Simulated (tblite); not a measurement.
**CH5B2O (SMILES BOB[CH2]): GFN1-xTB**

Aim: the vertical ionisation energy of CH5B2O at GFN1-xTB, from 2 runs. Input form: a Python script.

The calculation is run with tblite 0.8.0.

6 further runs of the same task are left out: 6 set aside as unsound or not needed.

## 1. Starting point

CH5B2O has 9 atoms, charge 0, and is taken as a doublet. As SMILES, `BOB[CH2]`. The shape is that of a GFN2-xTB optimisation. This is one conformer, not always the lowest.

Bond lengths: B1–O2 1.286 Å, O2–B3 1.323 Å, B3–C4 1.518 Å, B1–H5 1.184 Å, B1–H6 1.184 Å, B3–H7 1.181 Å, C4–H8 1.079 Å, C4–H9 1.077 Å. Angles: B1–O2–B3 179.3°, O2–B3–C4 120.1°, O2–B1–H5 120.1°, O2–B1–H6 120.1°, O2–B3–H7 118.1°, C4–B3–H7 121.8°, B3–C4–H8 122.8°, B3–C4–H9 123.3°, H5–B1–H6 119.7°, H8–C4–H9 114.0°.

## 2. Energy and gradient at GFN1-xTB

Input file geom.xyz:

```xyz
9

B     -0.941110     1.508880     0.636940
O     -0.056730     0.666800     0.234030
B      0.841180    -0.210160    -0.184560
C      0.407830    -1.604720    -0.598270
H     -1.477200     2.225100    -0.138830
H     -1.220370     1.574070     1.785870
H      1.972230     0.127660    -0.222440
H     -0.620600    -1.929790    -0.566870
H      1.094770    -2.357860    -0.945870
```

Input file calc.py:

```python
import json
import numpy as np
from tblite.interface import Calculator
from tblite.interface import symbols_to_numbers

symbols = list(map(str, np.loadtxt("geom.xyz", skiprows=2, usecols=0, dtype=str, ndmin=1)))
numbers = np.array(symbols_to_numbers(symbols))
positions = np.loadtxt("geom.xyz", skiprows=2, usecols=(1, 2, 3), ndmin=2) / 0.529177210903

calc = Calculator("GFN1-xTB", numbers, positions, charge=0, uhf=1)
result = calc.singlepoint()

print(f"Total energy: {result.get('energy') * 27.211386:.8f} eV")
eps = np.atleast_2d(result.get("orbital-energies")) * 27.211386
occ = np.atleast_2d(result.get("orbital-occupations"))
filled = occ.sum(axis=0) if eps.shape[0] == 1 else occ[0]
homo = np.nonzero(filled > 0.5)[0].max()
print(f"HOMO {eps[0, homo]:.4f} eV")
if homo + 1 < eps.shape[1]:
    print(f"LUMO {eps[0, homo + 1]:.4f} eV, gap {eps[0, homo + 1] - eps[0, homo]:.4f} eV")
mu = result.get("dipole") * 2.541746
print(f"dipole: {np.linalg.norm(mu):.4f} D, components " + " ".join(f"{c:.4f}" for c in mu))
q = result.get("charges")
g = result.get("gradient")
print("atom     charge      dE/dx        dE/dy        dE/dz   (Eh/bohr)")
for i, s in enumerate(symbols):
    print(f"{s:<2}{i + 1:<3} {q[i]:9.4f} {g[i, 0]:12.7f} {g[i, 1]:12.7f} {g[i, 2]:12.7f}")
print(f"gradient norm {np.linalg.norm(g):.6f} Eh/bohr")
out = {k: np.asarray(result.get(k)).tolist() for k in ("energy", "gradient", "charges", "dipole", "orbital-energies", "orbital-occupations")}
out.update(symbols=symbols, positions=(positions * 0.529177210903).tolist())
json.dump(out, open("results.json", "w"))
```

Command:

```sh
$ python calc.py
```

The log of the run:

```text
------------------------------------------------------------
  cycle        total energy    energy error   density error
------------------------------------------------------------
      1     -12.20981002466  -1.2364344E+01   6.0224925E-01
      2     -12.28130832819  -7.1498304E-02   3.5173801E-01
      3     -12.28153436986  -2.2604168E-04   9.2492760E-02
      4     -12.28345630030  -1.9219304E-03   2.0540787E-02
      5     -12.28402433694  -5.6803664E-04   2.8837131E-03
      6     -12.28403288099  -8.5440461E-06   4.9456718E-04
      7     -12.28403315069  -2.6970110E-07   1.4934374E-04
      8     -12.28403316758  -1.6885110E-08   8.5515946E-05
      9     -12.28403317571  -8.1309590E-09   1.1179067E-05
------------------------------------------------------------

 total:                                   0.002 sec
Total energy: -334.26556838 eV
HOMO -10.3915 eV
LUMO -5.8485 eV, gap 4.5430 eV
dipole: 0.7308 D, components -0.4244 -0.5786 -0.1383
atom     charge      dE/dx        dE/dy        dE/dz   (Eh/bohr)
B 1      0.3831    0.0199232   -0.0186312   -0.0089853
O 2     -0.3899   -0.0019964    0.0019862    0.0009134
B 3      0.3385   -0.0160190    0.0267558    0.0112145
C 4     -0.1268    0.0000079   -0.0046299   -0.0016301
H 5     -0.0881    0.0023543   -0.0030743    0.0029012
H 6     -0.0881    0.0013342   -0.0005233   -0.0045905
H 7     -0.1003   -0.0050822   -0.0014139    0.0002147
H 8      0.0380    0.0018216   -0.0005060   -0.0003926
H 9      0.0337   -0.0023436    0.0000365    0.0003547
gradient norm 0.045163 Eh/bohr
```

Run time: 0.1 s. Hardware: 1 thread of Intel Xeon 6975P-C (Granite Rapids), shared host.

## 3. The singlet cation: the charge distribution at GFN1-xTB

Input file molecule.sdf:

```

     RDKit          3D

  9  8  0  0  0  0  0  0  0  0999 V2000
   -0.9411    1.5089    0.6369 B   0  0  0  0  0  0  0  0  0  0  0  0
   -0.0567    0.6668    0.2340 O   0  0  0  0  0  0  0  0  0  0  0  0
    0.8412   -0.2102   -0.1846 B   0  0  0  0  0  0  0  0  0  0  0  0
    0.4078   -1.6047   -0.5983 C   0  0  0  0  0  3  0  0  0  0  0  0
   -1.4772    2.2251   -0.1388 H   0  0  0  0  0  0  0  0  0  0  0  0
   -1.2204    1.5741    1.7859 H   0  0  0  0  0  0  0  0  0  0  0  0
    1.9722    0.1277   -0.2224 H   0  0  0  0  0  0  0  0  0  0  0  0
   -0.6206   -1.9298   -0.5669 H   0  0  0  0  0  0  0  0  0  0  0  0
    1.0948   -2.3579   -0.9459 H   0  0  0  0  0  0  0  0  0  0  0  0
  2  1  1  0
  3  2  1  0
  4  3  1  0
  5  1  1  0
  6  1  1  0
  7  3  1  0
  8  4  1  0
  9  4  1  0
M  RAD  1   4   2
M  END
$$$$
```

Input file calc.py:

```python
# GFN1-xTB solvation energies
import json
import numpy as np
from tblite.interface import Calculator
from rdkit import Chem

mol = Chem.MolFromMolFile("molecule.sdf", removeHs=False, sanitize=False)
symbols = [a.GetSymbol() for a in mol.GetAtoms()]
numbers = np.array([a.GetAtomicNum() for a in mol.GetAtoms()])
positions = mol.GetConformer().GetPositions() / 0.529177210903

def energy(solvent=None):
    xtb = Calculator("GFN1-xTB", numbers, positions, charge=1, uhf=0)
    xtb.set("verbosity", 0)
    xtb.set("mixer-damping", 0.6)
    xtb.set("guess", 0)  # sad
    if solvent:
        xtb.add("gbsa-solvation", solvent)
    return xtb.singlepoint()

result = energy()
solvents = ["methanol", "chcl3", "cs2", "benzene"]
runs = [energy(s) for s in solvents]
print(f"gas phase: E = {result.get('energy'):.8f} Eh, dipole {np.linalg.norm(result.get('dipole')) * 2.541746:.3f} D")
print("solvent          dG(solv)/kcal/mol   dipole/D")
for s, x in zip(solvents, runs):
    print(f"{s:<14} {(x.get('energy') - result.get('energy')) * 627.5095:12.4f} {np.linalg.norm(x.get('dipole')) * 2.541746:12.3f}")
out = {k: np.asarray(result.get(k)).tolist() for k in ("energy", "gradient", "charges", "dipole", "orbital-energies", "orbital-occupations")}
out.update(symbols=symbols, positions=(positions * 0.529177210903).tolist(), state_energies=[float(x.get("energy")) for x in runs], state_dipoles=[float(np.linalg.norm(x.get("dipole"))) for x in runs])
json.dump(out, open("results.json", "w"))
```

Command:

```sh
$ python calc.py
```

The log of the run:

```text
gas phase: E = -11.77529087 Eh, dipole 1.548 D
solvent          dG(solv)/kcal/mol   dipole/D
methanol           -52.5805        1.691
chcl3              -49.0691        1.697
cs2                -35.9779        1.657
benzene            -46.6272        1.659
```

Wall time 0.14 s (1 thread of Intel Xeon 6975P-C (Granite Rapids), shared host).

Atomic charges (e):

| atom | Mulliken |
| --- | --- |
| B1 | +0.472 |
| O2 | -0.344 |
| B3 | +0.406 |
| C4 | +0.121 |
| H5 | +0.069 |
| H6 | +0.069 |
| H7 | -0.027 |
| H8 | +0.112 |
| H9 | +0.121 |

## 4. Results

At GFN1-xTB:

| quantity | value |
| --- | --- |
| doublet CH5B2O: total energy | -12.28403 Eh |
| doublet CH5B2O: dipole moment | 0.73 D |
| doublet CH5B2O: HOMO energy (as the program lists it) | -10.39 eV |
| doublet CH5B2O: LUMO energy (as the program lists it) | -5.85 eV |
| doublet CH5B2O: largest force on an atom | 1.704 eV/Å |
| singlet cation: total energy | -11.77529 Eh |
| singlet cation: HOMO energy | -18.01 eV |
| singlet cation: LUMO energy | -17.18 eV |
| singlet cation: HOMO–LUMO gap | 0.84 eV |
| singlet cation: largest force on an atom | 1.471 eV/Å |
| vertical ionisation energy (to the singlet cation) | 13.844 eV |

**Reading.** The vertical ionisation energy comes to 13.84 eV (319 kcal/mol). The largest force (doublet CH5B2O) is 1.70 eV/Å: the shape isn't a stationary point for this species at this level. Only the singlet of the ionised species was computed; a triplet could lie lower. No empirical shift is applied, and without it xTB methods put this difference several eV too high. Mulliken charges (doublet CH5B2O) run from -0.39 on O2 to +0.38 on B1.
